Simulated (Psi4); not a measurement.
# HF/def2-SVP (core potential) run of MoH2O4 (molybdic acid)

Aim: the vertical singlet–triplet gap of MoH2O4 (molybdic acid) at HF/def2-SVP (core potential), from 2 runs. 

Program for the calculation: Psi4 1.11.

1 further run of the same task is left out (set aside as unsound or not needed).

### 1 Starting point

MoH2O4 has 7 atoms, charge 0, and is taken as a singlet. As SMILES, `[O]=[Mo](=[O])([OH])[OH]`. Geometry: relaxed at PBE0-D4/def2-TZVP. This is one conformer, not always the lowest.

Bond lengths: O1–Mo2 1.675 Å, Mo2–O3 1.675 Å, Mo2–O4 1.869 Å, Mo2–O5 1.869 Å, O4–H6 0.961 Å, O5–H7 0.961 Å. Angles: O1–Mo2–O3 109.2°, O1–Mo2–O4 108.8°, O1–Mo2–O5 110.0°, O3–Mo2–O4 110.0°, O3–Mo2–O5 108.8°, O4–Mo2–O5 110.1°, Mo2–O4–H6 123.2°, Mo2–O5–H7 123.3°.

### 2 Energy and gradient at HF/def2-SVP (core potential)

File h2moo4.in:

```
memory 2.2 GB

molecule mol {
  0 1
  O      0.052590    -1.899690    -0.237080
  Mo     0.095070    -0.287340     0.216430
  O      0.633380    -0.173900     1.799000
  O     -1.628350     0.423020     0.074620
  O      1.271080     0.657000    -0.888140
  H     -2.030050     0.970480     0.754330
  H      1.606280     0.310450    -1.719170
  units angstrom
  symmetry c1
}

set {
  basis def2-SVP
  puream true
  e_convergence 1e-09
  d_convergence 1e-08
  scf_type pk
}

e_tot, wfn = gradient('hf', return_wfn=True)
oeprop(wfn, 'MAYER_INDICES', 'MULLIKEN_CHARGES', 'WIBERG_LOWDIN_INDICES')
print_variables()
```

On the command line:

```console
$ psi4 h2moo4.in h2moo4.out -n 1
```

h2moo4.out (excerpt; [...] marks lines left out):

```text
[...]
    !!!  WARNING: ECP capability is in beta. Please check occupations closely.  !!!
[...]
  Running in c1 symmetry.
[...]
  Nuclear repulsion =  226.529775144928550
[...]
  Multiplicity = 1
[...]
  Nalpha       = 24
  Nbeta        = 24
[...]
    Number of basis functions: 97
[...]
   @RHF iter   1:  -367.25400817445546   -1.19697e+00   1.27723e-02 ADIIS/DIIS
[...]
   @RHF iter  19:  -367.94669717841327   -2.16005e-12   6.34813e-09 DIIS
[...]
    Orbital Energies [Eh]
    ---------------------
    Doubly Occupied:
       1A    -20.605508     2A    -20.605507     3A    -20.604670
       4A    -20.604664     5A     -3.261098     6A     -2.117478
       7A     -2.102913     8A     -2.087954     9A     -1.340190
      10A     -1.331350    11A     -1.252573    12A     -1.238774
      13A     -0.743232    14A     -0.738899    15A     -0.639846
      16A     -0.638694    17A     -0.621290    18A     -0.599625
      19A     -0.577007    20A     -0.539759    21A     -0.530475
      22A     -0.518896    23A     -0.503725    24A     -0.495114
[...]
  @RHF Final Energy:  -367.94669717841327
   => Energetics <=
    Nuclear Repulsion Energy =            226.5297751449285499
    One-Electron Energy =                -980.3544585651653733
    Two-Electron Energy =                 385.8779862418235780
    Total Energy =                       -367.9466971784132738
[...]
 Multipole Moments:
 ------------------------------------------------------------------------------------
     Multipole            Electronic (a.u.)      Nuclear  (a.u.)        Total (a.u.)
 ------------------------------------------------------------------------------------
 L = 1.  Multiply by 2.5417464519 to convert [e a0] to [Debye]
 Dipole X            :          0.8622928           -1.1409003           -0.2786075
 Dipole Y            :         -2.6055061            3.4477678            0.8422617
 Dipole Z            :          1.9623261           -2.5967996           -0.6344735
 Magnitude           :                                                    1.0906803
[...]
  -Total Gradient:
     Atom            X                  Y                   Z
    ------   -----------------  -----------------  -----------------
       1       -0.001620984412    -0.048834583872    -0.012025791796
       2       -0.013282632784     0.040165999661    -0.030264193035
       3        0.017103572447     0.002032106559     0.047287902078
       4       -0.005753479409    -0.006306045172    -0.013051955126
       5        0.003611603045     0.012773343095     0.008172725175
       6       -0.002969426287     0.007543563041     0.011136327856
       7        0.002911347400    -0.007374383311    -0.011255015153
[...]
  Mulliken Charges: (a.u.)
   Center  Symbol    Alpha    Beta     Spin     Total
       1     O     4.26703  4.26703  0.00000 -0.53407
       2    MO     6.10093  6.10093  0.00000  1.79814
       3     O     4.26704  4.26704  0.00000 -0.53407
       4     O     4.31446  4.31446  0.00000 -0.62892
       5     O     4.31446  4.31446  0.00000 -0.62892
       6     H     0.36804  0.36804  0.00000  0.26392
       7     H     0.36804  0.36804  0.00000  0.26392
   Total alpha = 24.00000, Total beta = 24.00000, Total charge = -0.00000
  Mayer Bond Indices:
[...]
```

It took 14 s on 1 thread of Intel Xeon Platinum 8259CL at 2.50GHz (Skylake/Cascade Lake), shared host; peak memory 0.36 GiB.

### 3 The triplet: the energy at UHF/def2-SVP (core potential)

File h2moo4.xyz:

```xyz
7
H2MoO4
O      0.052590    -1.899690    -0.237080
Mo     0.095070    -0.287340     0.216430
O      0.633380    -0.173900     1.799000
O     -1.628350     0.423020     0.074620
O      1.271080     0.657000    -0.888140
H     -2.030050     0.970480     0.754330
H      1.606280     0.310450    -1.719170
```

File calc.py:

```python
import psi4

psi4.set_memory(2200000000)
psi4.set_num_threads(1)
psi4.core.set_output_file('h2moo4.out', False)

with open('h2moo4.xyz') as f:
    atoms = ''.join(f.readlines()[2:])
m = psi4.geometry('0 3\n' + atoms + 'symmetry c1\nno_reorient\nno_com')

psi4.set_options({
    'basis': 'def2-SVP',
    'reference': 'uhf',
    'puream': True,
    'e_convergence': 1e-09,
    'd_convergence': 1e-08,
    'scf_type': 'pk',
    'maxiter': 100,
})

E = psi4.energy('hf')
print(f'hf energy: {E:.10f} Eh')
for k, v in sorted(psi4.core.scalar_variables().items()):
    print(f'{k:45s} {v:18.10f}')
```

On the command line:

```console
$ python calc.py
```

h2moo4.out (excerpt; [...] marks lines left out):

```text
[...]
    !!!  WARNING: ECP capability is in beta. Please check occupations closely.  !!!
[...]
  Running in c1 symmetry.
[...]
  Nuclear repulsion =  226.529775144928550
[...]
  Multiplicity = 3
[...]
  Nalpha       = 25
  Nbeta        = 23
[...]
    Number of basis functions: 97
[...]
   @UHF iter   1:  -367.29631394097015   -1.13397e+00   1.03400e-02 ADIIS/DIIS
[...]
   @UHF iter  69:  -367.85186073780795    3.97904e-13   8.44119e-09 DIIS
[...]
   @S^2 Observed:                2.160125172E+00
[...]
    Orbital Energies [Eh]
    ---------------------
    Alpha Occupied:
       1A    -20.650944     2A    -20.650939     3A    -20.559992
       4A    -20.559983     5A     -3.192860     6A     -2.065835
       7A     -2.056696     8A     -2.030182     9A     -1.345451
      10A     -1.320907    11A     -1.300133    12A     -1.294605
      13A     -0.749101    14A     -0.701880    15A     -0.696230
      16A     -0.670214    17A     -0.647809    18A     -0.643091
      19A     -0.630572    20A     -0.598190    21A     -0.567053
      22A     -0.527687    23A     -0.526459    24A     -0.525227
      25A     -0.345428
    Alpha Virtual:
[...]
  @UHF Final Energy:  -367.85186073780795
   => Energetics <=
    Nuclear Repulsion Energy =            226.5297751449285499
    One-Electron Energy =                -981.1204524697652687
    Two-Electron Energy =                 386.7388165870287935
    Total Energy =                       -367.8518607378079537
  UHF NO Occupations:
  HONO-2 :   23  A 1.9254428
  HONO-1 :   24  A 1.0000000
[...]
 Multipole Moments:
 ------------------------------------------------------------------------------------
     Multipole            Electronic (a.u.)      Nuclear  (a.u.)        Total (a.u.)
 ------------------------------------------------------------------------------------
 L = 1.  Multiply by 2.5417464519 to convert [e a0] to [Debye]
 Dipole X            :         -6.7367480            6.6836023           -0.0531457
 Dipole Y            :         20.3626715          -20.2019093            0.1607622
 Dipole Z            :        -15.3378688           15.2167929           -0.1210759
 Magnitude           :                                                    0.2081546
[...]
```

The script printed:

```text
hf energy: -367.8518607378 Eh
CURRENT ENERGY                                   -367.8518607378
CURRENT REFERENCE ENERGY                         -367.8518607378
DD SOLVATION ENERGY                                 0.0000000000
HF KINETIC ENERGY                                 323.2948737031
HF POTENTIAL ENERGY                              -691.1467344409
HF TOTAL ENERGY                                  -367.8518607378
HF VIRIAL RATIO                                     2.1378215080
NUCLEAR REPULSION ENERGY                          226.5297751449
ONE-ELECTRON ENERGY                              -981.1204524698
PCM POLARIZATION ENERGY                             0.0000000000
PE ENERGY                                           0.0000000000
SCF ITERATION ENERGY                             -367.8518607378
SCF ITERATIONS                                     69.0000000000
SCF TOTAL ENERGY                                 -367.8518607378
TWO-ELECTRON ENERGY                               386.7388165870
```

Wall time 11 s (1 thread of Intel Xeon Platinum 8259CL at 2.50GHz (Skylake/Cascade Lake), shared host); peak memory 0.36 GiB.

### 4 Results

Level: HF/def2-SVP (core potential).

| quantity | value |
| --- | --- |
| singlet: total energy | -367.94670 Eh |
| singlet: dipole moment | 2.77 D |
| singlet: HOMO energy | -13.47 eV |
| singlet: LUMO energy | 1.22 eV |
| singlet: HOMO–LUMO gap | 14.69 eV |
| singlet: largest force on an atom | 2.675 eV/Å |
| triplet: total energy | -367.85186 Eh |
| triplet: dipole moment | 0.53 D |
| triplet: HOMO energy (highest over α and β) | -9.40 eV |
| triplet: LUMO energy (lowest over α and β) | -0.59 eV |
| triplet: ⟨S²⟩ | 2.160 |
| vertical energy of the triplet above the singlet | 2.581 eV |

What this shows: At this shape the triplet lies 2.58 eV (249 kJ/mol) above the singlet. The largest force (singlet) is 2.67 eV/Å: the shape isn't a stationary point for this species at this level. ⟨S²⟩ (triplet) is 2.16 where a pure triplet has 2.00: the reference is spin-contaminated.
